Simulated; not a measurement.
# MnC3: a trial structure relaxed

Where does this trial cell of MnC3 go when cell and atoms are let free?

Program: an electronic-structure code. Level of theory: DFT PBE, scalar-relativistic, plane waves, PAW. These are calculated values, not measurements.

### Step 1. The structure to begin with

The structure is cubic, space group Im-3m (No. 229). Conventional cell: a = 4.711 Å, b = 4.711 Å, c = 4.711 Å, α = 90.00°, β = 90.00°, γ = 90.00°. Mn (site symmetry m-3m) has 6 C at 2.36 Å as nearest neighbours. C (site symmetry 4/mmm) has 2 Mn at 2.36 Å and 4 C at 2.36 Å as nearest neighbours.

Coordinates:

```
Mn C
1.0
    -2.35535    2.35535    2.35535
     2.35535   -2.35535    2.35535
     2.35535    2.35535   -2.35535
Mn C
1 3
Direct
  0.00000 0.00000 0.00000
  0.00000 0.50000 0.50000
  0.50000 0.00000 0.50000
  0.50000 0.50000 0.00000
```

Recipe of the guess: species swapped into a database cell of Sb3Au (Im-3m, No. 229), with C on the Sb sites and Mn on the Au sites. The dimensions are guesses.

### Step 2. A first look at the guess

input.yaml

```yaml
crystal:
  lattice:
    - [-2.35534773, 2.35534773, 2.35534773]
    - [2.35534773, -2.35534773, 2.35534773]
    - [2.35534773, 2.35534773, -2.35534773]
  atoms:
    - { symbol: Mn, position: [0.0, 0.0, 0.0], spin: 4.0 }
    - { symbol: C, position: [0.0, 0.5, 0.5] }
    - { symbol: C, position: [0.5, 0.0, 0.5] }
    - { symbol: C, position: [0.5, 0.5, 0.0] }
basis:
  ecutwfc: 420
kpoints:
  mp_grid: { grid: [6, 6, 6] }
hamiltonian:
  xc: pbe
scf:
  occupations: { method: gaussian, width: 0.1 }
  lower_state_search: "off"
output:
  forces: true
  stress: true
  eigenvalues: true
  populations: true
magnetization:
  spin_polarized: true
```

The run is started by

```
dft run input.yaml --threads 1 --pin off --max-ram 2560MiB --backend cpu --events-out ev --progress --plain --runs-dir out
```

The log of the run, shortened:

```text
Warning: RAYON_NUM_THREADS=1 ignored (pool sized by the plan → 1); use --threads N
[...]
Pseudopotentials: kind: paw
Pseudopotential: Mn, paw, valence charge 15, recommended cutoff 420 eV (normal), Mn.paw
Pseudopotential: C, paw, valence charge 4, recommended cutoff 420 eV (normal), C.paw
Functional definition: PBE
[...]
Crystal: 4 atoms, lattice volume = 52.267 Å³
Basis set: ecut = 420 eV, 959 PW (Γ), exchange–correlation on 60×60×60 points (8 copies of the dense FFT grid, shifted against one another)
Bands: 20, of which v1, the nominal top of the filled ones, is band 14 counted from 1 (13 counted from 0)
Symmetry: 48 space group operations
Space group: Im-3m (ITA 229), of the structure as read, at distance tolerance 3.7e-5 Å
Magnetic group: BNS 229.140 (UNI 1642), of the structure as read, at distance tolerance 3.7e-5 Å
k-points: 16 of 216
[...]
Starting moments: Σ|m| = 4 μB on 1 of 4 sites
[...]
SCF iter   1: F=—  HF=-4639.552524 eV  |F-HF|=—  |Δ(HF+E_count)|=         —  Δρ=4.64e-2 (↑3.50e-2 ↓4.64e-2)  dr2=3.42e0  dr2_m=1.30e-1  M=3.069 μB ∫|m|=3.933 μB  β_m=0.30  ethr=3.10e-3  ⟨swp⟩=3.8  Hψ=2360  notcnv=0
[...]
spin=Collinear: Kerker preconditioning applied to the charge; magnetization (m = ρ↑ − ρ↓) channel mixes plain (no charge-response kernel on spin).
[...]
SCF converged after 11 iterations
Magnetization: 2.7037 μB (14.8518 up, 12.1482 down)
Absolute magnetization: 4.5612 μB (∫|ρ↑−ρ↓|, with the PAW one-centre terms)
Spin contamination: 0.7961 ħ² per cell (⟨S²⟩ above its minimum at these occupations)
Per-site moments (μB) at R_I (Å): [(3.3908579275037813, 0.9715809386250001), (-0.2641291346823035, 0.9715809386250001), (-0.26412913468230337, 0.9715809386250001), (-0.26412913468230326, 0.9715809386250001)]
Free energy (F): -4639.416989 eV
[...]
E sigma→0 (E₀):  -4639.408609 eV
Entropy (-TS):   -0.016762 eV (-4.190 meV/atom)
Fermi energy:    6.279288 eV
[...]
--- Forces (eV/Å), atoms counted from 1 ---
  atom   1  Mn    -0.00000000     0.00000000    -0.00000000
  atom   2  C     -0.00000000    -0.00000000    -0.00000000
  atom   3  C      0.00000000    -0.00000000     0.00000000
  atom   4  C      0.00000000     0.00000000     0.00000000
[...]
--- Stress (GPa, compression-positive) ---
      -35.336153      -0.000000      -0.000000
       -0.000000     -35.336153      -0.000000
        0.000000      -0.000000     -35.336153
  P = ⅓ Tr σ = -35.3362 GPa (-353.362 kbar)
--- Band table (eV; the first three rows and the last of 32) ---
  k-point 0 ↑: bands = ["-74.8699", "-43.5701", "-43.5701", "-43.5701", "-5.8689", "-0.0466", "-0.0466", "3.9558", "3.9558", "3.9558", "4.2549", "4.2549", "4.2549", "5.3997", "5.3997", "6.2093", "6.2093", "6.2093", "11.8082", "11.8082"]
[...]
--- Löwdin populations: 4 sites ---
  site symbol       q [e]    m [muB]
     0     Mn     13.8115     3.7108
     1      C      4.3698    -0.3384
     2      C      4.3698    -0.3384
     3      C      4.3698    -0.3384
  spilling = 0.002931 (of n_electrons = 27.000000)
```

Wall time 3 s (1 thread of Intel Xeon at 2.70GHz, shared host); peak memory 0.34 GiB.

By site:

```
atom  moment in the atom's sphere (μB)  Löwdin electrons
 Mn1                              3.39             13.81
  C2                             -0.26              4.37
  C3                             -0.26              4.37
  C4                             -0.26              4.37
```

From the probe: pressure -35.3 GPa, largest force 0.00 eV/Å, gap on this mesh none (metal). A guess like this is first relaxed loosely on the coarse mesh.

### Step 3. Rough relaxation on the coarse mesh

input.yaml, as its differences from that of step 2:

```diff
@@ -26 +26,6 @@
   spin_polarized: true
+relax:
+  adjacent_minimum: "off"
+  f_tol: 0.04
+  max_steps: 70
+  cell: { stress_tol: 0.4 }
```

The run is started by

```
dft run input.yaml --threads 1 --pin off --max-ram 2560MiB --backend cpu --events-out ev --progress --plain --runs-dir out
```

The log of the run:

```text
Warning: RAYON_NUM_THREADS=1 ignored (pool sized by the plan → 1); use --threads N
Engine: dft, x86_64-unknown-linux-gnu
[... 4 set-up lines as earlier in the session ...]
  parameter kappa = 0.804
  parameter beta = 0.06672455060314922
  exchange = pbe_x(kappa = kappa, mu = beta*pi^2/3)
  correlation = pbe_c(beta = beta)
Crystal: 4 atoms, lattice volume = 52.267 Å³
Basis set: ecut = 420 eV, 959 PW (Γ), exchange–correlation on 60×60×60 points (8 copies of the dense FFT grid, shifted against one another)
Bands: 20, of which v1, the nominal top of the filled ones, is band 14 counted from 1 (13 counted from 0)
[... 2 set-up lines as earlier in the session ...]
Magnetic group: BNS 229.140 (UNI 1642), of the structure as read, at distance tolerance 3.7e-5 Å
k-points: 16 of 216
Non-local potential: Mn, projectors of the file, l = 0: 3, l = 1: 2, l = 2: 3, l = 3: 1
Non-local potential: C, projectors of the file, l = 0: 2, l = 1: 2, l = 2: 1
PAW form: soft (Blöchl's): semilocal exchange-correlation on the pseudo side does not see the compensation charge
PAW one-centre angular grid: Mn, 590 points (default); XC on 64 Gauss nodes
PAW one-centre angular grid: C, 110 points (default); XC on 64 Gauss nodes
Initial density: superposition of atomic densities (chi_scale 0.1, normalization cell, long waves kept (reshape's long-wave potential 0.00 eV rms))
Starting moments: Σ|m| = 4 μB on 1 of 4 sites
Initial wavefunctions: pseudopotential atomic-orbital guess
Functional: x = pbe(κ = 0.804, μ = 0.2195149727645171), c = pbe(β = 0.06672455060314922)
SCF iter   1: F=—  HF=-4639.552524 eV  |F-HF|=—  |Δ(HF+E_count)|=         —  Δρ=4.64e-2 (↑3.50e-2 ↓4.64e-2)  dr2=3.42e0  dr2_m=1.30e-1  M=3.069 μB ∫|m|=3.933 μB  β_m=0.30  ethr=3.10e-3  ⟨swp⟩=3.8  Hψ=2360  notcnv=0
preconditioner: auto → Kerker (q_TF=auto, 2.444 Å⁻¹)  [metal: Δε(μ)=0.093 eV  Ē_g=6.531 eV  σ=0.100 eV  W_gap=0.49  n_scr=12 (ndim 8)  ℏωp=22.4 eV  f_vac=0.000  D(μ)=2.67/eV (n_scr^D=18)]
spin=Collinear: Kerker preconditioning applied to the charge; magnetization (m = ρ↑ − ρ↓) channel mixes plain (no charge-response kernel on spin).
SCF iter   2: F=—  HF=-4639.371886 eV  |F-HF|=—  |Δ(HF+E_count)|=   1.81e-1  Δρ=2.95e-2 (↑2.95e-2 ↓2.59e-2)  dr2=5.82e-1  dr2_m=1.08e-1  M=3.013 μB ∫|m|=4.172 μB  β_m=0.30  ethr=3.10e-3  ⟨swp⟩=2.2  Hψ=1166  notcnv=0  defer=33
Mixer restart at iter 2: flushing history
spin-set hold released at iteration 2 (the charge has settled, or the pull on large starting moments outlasts its swing): the magnetisation degrees of freedom join the quasi-Newton model from the next iteration; the mixer history was flushed
SCF iter   3: F=—  HF=-4639.364545 eV  |F-HF|=—  |Δ(HF+E_count)|=   7.34e-3  Δρ=1.86e-2 (↑1.48e-2 ↓1.86e-2)  dr2=2.70e-1  dr2_m=5.14e-2  M=2.953 μB ∫|m|=4.264 μB  β_m=0.36  ethr=2.16e-3  ⟨swp⟩=2.2  Hψ=995  notcnv=0  defer=34
SCF iter   4: F=—  HF=-4639.378483 eV  |F-HF|=—  |Δ(HF+E_count)|=   1.39e-2  Δρ=1.39e-2 (↑1.14e-2 ↓1.39e-2)  dr2=9.89e-2  dr2_m=3.25e-2  M=2.888 μB ∫|m|=4.327 μB  β_m=0.52  ethr=9.99e-4  ⟨swp⟩=2.0  Hψ=779  notcnv=0  defer=35
SCF iter   5: F=—  HF=-4639.410435 eV  |F-HF|=—  |Δ(HF+E_count)|=   3.20e-2  Δρ=4.18e-3 (↑2.47e-3 ↓4.18e-3)  dr2=5.92e-3  dr2_m=3.67e-3  M=2.782 μB ∫|m|=4.456 μB  β_m=0.80  ethr=3.66e-4  ⟨swp⟩=2.7  Hψ=1071  notcnv=0  defer=35
SCF iter   6: F=—  HF=-4639.416609 eV  |F-HF|=—  |Δ(HF+E_count)|=   6.17e-3  Δρ=1.31e-3 (↑1.31e-3 ↓6.43e-4)  dr2=1.13e-3  dr2_m=2.71e-4  M=2.731 μB ∫|m|=4.526 μB  β_m=0.90  ethr=2.19e-5  ⟨swp⟩=2.3  Hψ=1065  notcnv=0  defer=35
SCF iter   7: F=—  HF=-4639.416961 eV  |F-HF|=—  |Δ(HF+E_count)|=   3.53e-4  Δρ=4.46e-4 (↑4.46e-4 ↓2.16e-4)  dr2=1.21e-4  dr2_m=3.04e-5  M=2.713 μB ∫|m|=4.550 μB  β_m=0.95  ethr=4.18e-6  ⟨swp⟩=2.0  Hψ=744  notcnv=0  defer=35
SCF iter   8: F=—  HF=-4639.416988 eV  |F-HF|=—  |Δ(HF+E_count)|=   2.64e-5  Δρ=1.20e-4 (↑1.20e-4 ↓1.09e-4)  dr2=1.75e-5  dr2_m=1.58e-6  M=2.706 μB ∫|m|=4.558 μB  β_m=0.98  ethr=4.48e-7  ⟨swp⟩=2.2  Hψ=888  notcnv=0  defer=35
SCF iter   9: F=—  HF=-4639.416989 eV  |F-HF|=—  |Δ(HF+E_count)|=   1.43e-6  Δρ=4.10e-5 (↑4.10e-5 ↓1.21e-5)  dr2=6.61e-7  dr2_m=2.78e-7  M=2.704 μB ∫|m|=4.560 μB  β_m=0.99  ethr=6.47e-8  ⟨swp⟩=1.8  Hψ=772  notcnv=0  defer=35
SCF iter  10: F=—  HF=-4639.416989 eV  |F-HF|=—  |Δ(HF+E_count)|=   2.08e-7  Δρ=2.25e-5 (↑2.25e-5 ↓4.88e-6)  dr2=3.14e-7  dr2_m=5.39e-8  M=2.704 μB ∫|m|=4.561 μB  β_m=0.99  ethr=3.70e-10  ⟨swp⟩=6.3  Hψ=2239  notcnv=0
iter 11 did not close the SCF: its close was put off until two iterations running show no level that it waits for move by more than its bar (scf_convergence_deferred on its scf_iter line)
SCF iter  11: F=-4639.416989 eV  HF=-4639.416989 eV  |F-HF|=8.24e-10  |Δ(HF+E_count)|=   1.66e-8  Δρ=1.68e-6 (↑1.68e-6 ↓8.28e-7)  dr2=1.78e-9  dr2_m=3.61e-10  M=2.704 μB ∫|m|=4.561 μB  β_m=0.98  ethr=3.70e-10  ⟨swp⟩=2.2  Hψ=2017  notcnv=0
SCF iter  12: F=-4639.416989 eV  HF=-4639.416989 eV  |F-HF|=9.46e-11  |Δ(HF+E_count)|=  5.81e-10  Δρ=3.54e-7 (↑3.54e-7 ↓3.13e-7)  dr2=6.14e-11  dr2_m=3.94e-11  M=2.704 μB ∫|m|=4.561 μB  ethr=6.58e-12  ⟨swp⟩=1.1  Hψ=1719  notcnv=0
SCF 1 converged in 12 iterations: F = -4639.416989 eV  dr2 = 6.14e-11
relax step   1: F+E_penalty+E_count = -4639.41698932 eV  Δ(F+E_penalty+E_count) = +0.000e0 eV  max|allowed force component| = 1.338e-29 eV/Å  Δτ_max = 0.0000 Å  P = -35.336 GPa  Ω = 52.267 Å³  (12 SCF iters, dr2 threshold 1.00e-7 eV, accepted)
[... 20 lines left out ...]
relax step   2: F+E_penalty+E_count = -4641.06584799 eV  Δ(F+E_penalty+E_count) = -1.649e0 eV  max|allowed force component| = 2.666e-30 eV/Å  Δτ_max = 0.0000 Å  P = -35.837 GPa  Ω = 44.989 Å³  energy of the carried Pulay correction = +1.283e-2 eV  (10 SCF iters, dr2 threshold 4.00e-7 eV, accepted)
[... 19 lines left out ...]
relax step   3: F+E_penalty+E_count = -4642.40453223 eV  Δ(F+E_penalty+E_count) = -1.339e0 eV  max|allowed force component| = 2.670e-30 eV/Å  Δτ_max = 0.0000 Å  P = -26.617 GPa  Ω = 38.421 Å³  energy of the carried Pulay correction = +2.619e-2 eV  (11 SCF iters, dr2 threshold 4.00e-7 eV, accepted)
[... 17 lines left out ...]
relax step   4: F+E_penalty+E_count = -4642.99786502 eV  Δ(F+E_penalty+E_count) = -5.933e-1 eV  max|allowed force component| = 3.566e-30 eV/Å  Δτ_max = 0.0000 Å  P = -0.988 GPa  Ω = 32.525 Å³  energy of the carried Pulay correction = +3.994e-2 eV  (10 SCF iters, dr2 threshold 4.00e-7 eV, accepted)
[... 12 lines left out ...]
relax step   5: F+E_penalty+E_count = -4642.99868619 eV  Δ(F+E_penalty+E_count) = -8.212e-4 eV  max|allowed force component| = 4.513e-30 eV/Å  Δτ_max = 0.0000 Å  P = +0.074 GPa  Ω = 32.372 Å³  energy of the carried Pulay correction = +4.032e-2 eV  (7 SCF iters, dr2 threshold 4.00e-7 eV, accepted)
[... 13 lines left out ...]
relax step   6: F+E_penalty+E_count = -4642.98899034 eV  Δ(F+E_penalty+E_count) = +9.696e-3 eV  max|allowed force component| = 5.089e-30 eV/Å  Δτ_max = 0.0000 Å  P = -0.335 GPa  Ω = 32.372 Å³  stress off target by 3.35e-1 GPa  SCF on the basis re-selected at this cell (its energy is not comparable with the rows above)  (7 SCF iters)
basis re-selected at this cell: Δ(F+E_penalty+E_count) = +9.696e-3 eV, ΔP = -0.409 GPa vs the last step (what re-selecting the basis moved, of the pressure what is left beyond the Pulay correction that the steps carried, after the strain that the cell walked since its last selection, with what the two solves' SCF thresholds leave and, on support functions, any second-order correction that the steps lacked; it is no measure of the basis error at this ecutwfc). The dense FFT grid was sized anew with the basis: this SCF ran on 24×24×24 points, the steps before it on 30×30×30, so part of this shift can come from that change (see relax.cell in the input reference). This SCF's stress stands 3.35e-1 GPa from its target on what of the cell is left free (relax.cell.stress_tol is 4.00e-1 GPa) and its largest allowed force component is 5.09e-30 eV/Å (relax.f_tol is 4.00e-2 eV/Å): within both
SCF converged after 7 iterations
Magnetization: 2.2662 μB (14.6331 up, 12.3669 down)
Absolute magnetization: 2.6917 μB (∫|ρ↑−ρ↓|, with the PAW one-centre terms)
Spin contamination: 0.2135 ħ² per cell (⟨S²⟩ above its minimum at these occupations)
Per-site moments (μB) at R_I (Å): [(2.16913232683161, 0.8281851811294934), (-0.06395880692885073, 0.8281851811294934), (-0.06395880692885092, 0.8281851811294934), (-0.06395880692885095, 0.8281851811294936)]
Free energy (F): -4642.988990 eV
Harris-Foulkes:  -4642.988990 eV  (|F-HF|=3.26e-10)
Internal energy: -4642.980496 eV  (E = F + TS)
E sigma→0 (E₀):  -4642.984743 eV
Entropy (-TS):   -0.008494 eV (-2.124 meV/atom)
Fermi energy:    13.274568 eV
--- Per-component energies (eV) ---
  E_band       = -194.171406
  E_kinetic    = 552.133163
  E_local      = -2229.252654  (includes V_loc(G=0)·N_el)
  E_nonlocal   = 320.883767
  E_hartree    = 895.193725
  E_xc         = -255.337604
  E_vxc        = -320.996461  (∫ρ·V_xc dr)
  E_paw        = -1590.483747  (= ΣΔE_a)
  E_vpaw       = -307.327797  (= ΣTr[D̂ρ^β])
  E_aug_tail   = 0.000001  (compensation charges beyond the density's cutoff)
  E_ewald      = -2336.117148
  E_smearing   = -0.008494  (= −TS)
  E_closure    = 0.000000  (closes the sum)
  Σ components = -4642.988990   (vs F -4642.988990, Δ=0.00e0)
--- Forces (eV/Å), atoms counted from 1 ---
  atom   1  Mn    -0.00000000     0.00000000    -0.00000000
  atom   2  C      0.00000000    -0.00000000     0.00000000
  atom   3  C      0.00000000     0.00000000     0.00000000
  atom   4  C      0.00000000     0.00000000     0.00000000
  max |Σ_I F_I| component: 3.79e-30 eV/Å
--- Stress (GPa, compression-positive) ---
       -0.335309       0.000000       0.000000
        0.000000      -0.335309      -0.000000
       -0.000000       0.000000      -0.335309
  P = ⅓ Tr σ = -0.3353 GPa (-3.353 kbar)
--- Band table (eV; the first three rows and the last of 32) ---
  k-point 0 ↑: bands = ["-67.6028", "-36.3387", "-36.3387", "-36.3387", "-3.0110", "6.8841", "6.8841", "9.1426", "9.1426", "9.1426", "10.4054", "10.4054", "10.4054", "12.6987", "12.6987", "12.6987", "14.4360", "14.4360", "21.8373", "21.8373"]
  k-point 1 ↑: bands = ["-67.6026", "-36.3422", "-36.3401", "-36.3383", "-2.5827", "5.2990", "6.5345", "8.1948", "9.2746", "10.0970", "10.5018", "11.2487", "11.4314", "11.4448", "11.8813", "12.5409", "15.0946", "16.2560", "20.8083", "20.9519"]
  k-point 2 ↑: bands = ["-67.6021", "-36.3492", "-36.3427", "-36.3373", "-1.3588", "2.9212", "6.2881", "7.2493", "8.6309", "9.3895", "10.8275", "10.8894", "12.0571", "12.5037", "12.5417", "13.7676", "15.5300", "18.2917", "18.6597", "19.4509"]
  k-point 15 ↓: bands = ["-64.9185", "-33.7311", "-33.7311", "-33.7311", "1.4196", "1.4196", "6.0772", "6.0772", "6.0772", "8.5654", "14.0849", "14.0849", "14.0849", "14.6240", "14.6240", "14.6240", "15.0839", "15.0839", "22.1929", "22.1929"]
--- Relaxed structure (5 steps of the walk, 5 accepted, 1 SCFs on fresh bases) ---
  F+E_penalty+E_count = -4642.98899034 eV   max|allowed force component| = 5.089e-30 eV/Å   (the final SCF, on the basis selected at the relaxed cell)
  cell:  # Å, volume = 32.3721 Å³
    - [-2.0077216512230147, 2.0077216512230147, 2.0077216512230147]
    - [2.0077216512230147, -2.0077216512230147, 2.0077216512230147]
    - [2.0077216512230147, 2.0077216512230147, -2.0077216512230147]
  atoms:
    - { symbol: Mn, position: [5.391603290272293e-34, -1.5727638981813127e-33, -1.2056578921611886e-33] }
    - { symbol: C, position: [-4.4472763105665885e-34, 0.5, 0.5] }
    - { symbol: C, position: [0.5, 5.492567741072753e-34, 0.5] }
    - { symbol: C, position: [0.5, 0.5, 8.46019147714118e-34] }
--- Löwdin populations: 4 sites ---
  site symbol       q [e]    m [muB]
     0     Mn     13.9344     2.5130
     1      C      4.3241    -0.0837
     2      C      4.3241    -0.0837
     3      C      4.3241    -0.0837
  spilling = 0.003454 (of n_electrons = 27.000000)
```

It took 15 s on 1 thread of Intel Xeon at 2.70GHz, shared host; peak memory 0.36 GiB.

Relaxation path:

```csv
step,energy from step 1 (eV/cell),largest force component (eV/Å),pressure (GPa),volume (Å³)
1,0.0000,0.0000,-35.34,52.27
2,-1.6489,0.0000,-35.84,44.99
3,-2.9875,0.0000,-26.62,38.42
4,-3.5809,0.0000,-0.99,32.52
5,-3.5817,0.0000,0.07,32.37
6,-3.5720,0.0000,-0.34,32.37
```

Step 1 is the start. Step 6 repeats the geometry before it on a plane-wave basis chosen anew for that cell, so its energy need not be comparable with the rows above.

Lengths and angles in the start's conventional setting:

|  | before | after | change |
| --- | --- | --- | --- |
| a (Å) | 4.711 | 4.015 | -14.8 % |
| b (Å) | 4.711 | 4.015 | -14.8 % |
| c (Å) | 4.711 | 4.015 | -14.8 % |
| volume (Å³/atom) | 13.07 | 8.09 | -38.1 % |
| shortest distance (Å) | 2.355 | 2.008 | -14.8 % |
| space group (0.01 Å) | Im-3m | Im-3m | same |

Forces and stress were held to the start's 48 operations: a distortion of lower symmetry was not tested.

Site by site:

```
atom  moment in the atom's sphere (μB)  Löwdin electrons
 Mn1                              2.17             13.93
  C2                             -0.06              4.32
  C3                             -0.06              4.32
  C4                             -0.06              4.32
```

(Continued in part 2 of 2.)
